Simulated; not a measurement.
# C2H7NOSi: energies of removing a hydrogen, by script

Aim: energies of removing a hydrogen, for C2H7NOSi, run from a script.

All numbers are computed with an electronic-structure code through its Python package. Level of theory: r2SCAN0/def2-SVPD.

## (1) The structure

Bond lengths: C1–O2 1.432 Å, O2–C3 1.355 Å, C3–N4 1.282 Å, N4–Si5 1.736 Å, C1–H6 1.094 Å, C1–H7 1.094 Å, C1–H8 1.094 Å, C3–H9 1.106 Å, Si5–H10 1.481 Å, Si5–H11 1.482 Å, Si5–H12 1.482 Å. Angles (14 of 17 angles, heavy atoms first): C1–O2–C3 116.1°, O2–C3–N4 123.0°, C3–N4–Si5 114.5°, O2–C1–H6 107.9°, O2–C1–H7 110.5°, O2–C1–H8 110.5°, O2–C3–H9 109.1°, N4–C3–H9 127.9°, N4–Si5–H10 109.4°, N4–Si5–H11 108.1°, N4–Si5–H12 108.1°, H6–C1–H7 108.4°, H6–C1–H8 108.4°, H7–C1–H8 111.0°.

c2h7nosi.xyz, read by the script:

```xyz
12

C     2.02340    0.59470   -0.74140
O     1.03220   -0.23290   -1.35980
C    -0.11300   -0.41550   -0.65820
N    -0.31780    0.11170    0.49180
Si   -1.86020   -0.26680    1.19400
H     2.88250    0.65080   -1.41570
H     1.63740    1.60750   -0.58950
H     2.35520    0.15480    0.20420
H    -0.79270   -1.06780   -1.23730
H    -1.97530    0.39690    2.51270
H    -1.95530   -1.73910    1.33100
H    -2.91630    0.20570    0.26840
```

## (2) Script

bde_c2h7nosi.py

```python
"""X-H bond energies of C2H7NOSi without relaxation."""

import dft as az

BASIS = "def2-SVPD"
FUNCTIONAL = "r2scan0"


def single_point(molecule, charge=0, unpaired=0):
    calc = molecule.calculation().basis(gaussian=BASIS).functional(FUNCTIONAL)
    if charge:
        calc = calc.charge(charge)
    if unpaired:
        calc = calc.spin("collinear", total=unpaired)
    return calc.run().report["free_energy_ev"]

def without(molecule, index):
    rest = az.Crystal.molecule()
    for i, site in enumerate(molecule.cartesian_sites):
        if i != index:
            rest = rest.atom(site.symbol, site.position_ang)
    return rest


def main() -> None:
    molecule = az.Crystal.molecule_from_extxyz("c2h7nosi.xyz")

    whole = single_point(molecule, 0)
    hydrogen = single_point(az.Crystal.molecule().atom("H", (0, 0, 0)), 0, 1)
    print(f"E(molecule) = {whole:.5f} eV, E(H) = {hydrogen:.5f} eV")
    for index in [7, 8, 11]:
        radical = single_point(without(molecule, index), 0, 1)
        print(f"H{index}: homolysis {23.060548 * (radical + hydrogen - whole):.1f} kcal/mol")
        anion = single_point(without(molecule, index), -1)
        print(f"H{index}: loss of a proton {23.060548 * (anion - whole):.1f} kcal/mol")


if __name__ == "__main__":
    main()
```

## (3) Launch

Launch:

```bash
$ python bde_c2h7nosi.py
```

Log:

```text
E(molecule) = -13591.20267 eV, E(H) = -13.58464 eV
H7: homolysis 110.0 kcal/mol
H7: loss of a proton 415.7 kcal/mol
H8: homolysis 104.9 kcal/mol
H8: loss of a proton 396.4 kcal/mol
H11: homolysis 90.9 kcal/mol
H11: loss of a proton 394.5 kcal/mol
```

Run time: 92 s. Hardware: 1 thread of Arm Neoverse V2, shared host; peak memory 0.55 GiB.

## (4) What the script built

Run 8 starts from these 11 atoms:

```xyz
11

C     2.023    0.595   -0.741
O     1.032   -0.233   -1.360
C    -0.113   -0.415   -0.658
N    -0.318    0.112    0.492
Si   -1.860   -0.267    1.194
H     2.882    0.651   -1.416
H     1.637    1.607   -0.590
H     2.355    0.155    0.204
H    -0.793   -1.068   -1.237
H    -1.975    0.397    2.513
H    -1.955   -1.739    1.331
```

## (5) What each run gave

One row for each of the 8 runs:

| run | system | unpaired or total moment | energy (eV) | <S²> | SCF cycles | CPU time (s) |
| --- | --- | --- | --- | --- | --- | --- |
| 1 | C2H7NOSi | not set | -13591.2027 | 0.00 | 17 | 8.7 |
| 2 | H | 1 | -13.5846 | 0.75 | 7 | 0.23 |
| 3 | C2H6NOSi | 1 | -13572.8476 | 0.76 | 23 | 19 |
| 4 | C2H6NOSi, charge -1 | not set | -13573.1741 | 0.00 | 19 | 8.2 |
| 5 | C2H6NOSi | 1 | -13573.0708 | 0.76 | 22 | 18 |
| 6 | C2H6NOSi, charge -1 | not set | -13574.0134 | 0.00 | 18 | 8.3 |
| 7 | C2H6NOSi | 1 | -13573.6747 | 0.76 | 21 | 20 |
| 8 | C2H6NOSi, charge -1 | not set | -13574.0968 | 0.00 | 17 | 8.2 |

Totals carry meaning only in balanced differences at one level of theory.

## (6) Summary of results

| quantity | value |
| --- | --- |
| weakest bond to hydrogen among those tried (homolysis) | H11 (counted from 0), 90.9 kcal/mol |
| easiest loss of a proton among those tried | H11, 394.5 kcal/mol |
| runs compared | 8 |

**Reading.** The fragments aren't relaxed and zero-point energy is left out, so these aren't bond dissociation enthalpies. Losing a bare proton in the gas phase costs far more than homolysis, as charges must be parted. All 8 runs converged, in 7 to 23 cycles. The geometry is a force-field or estimated start, not a minimum of this method, and the basis set is short of its limit. All parts are taken at fixed geometry, without zero-point energy.
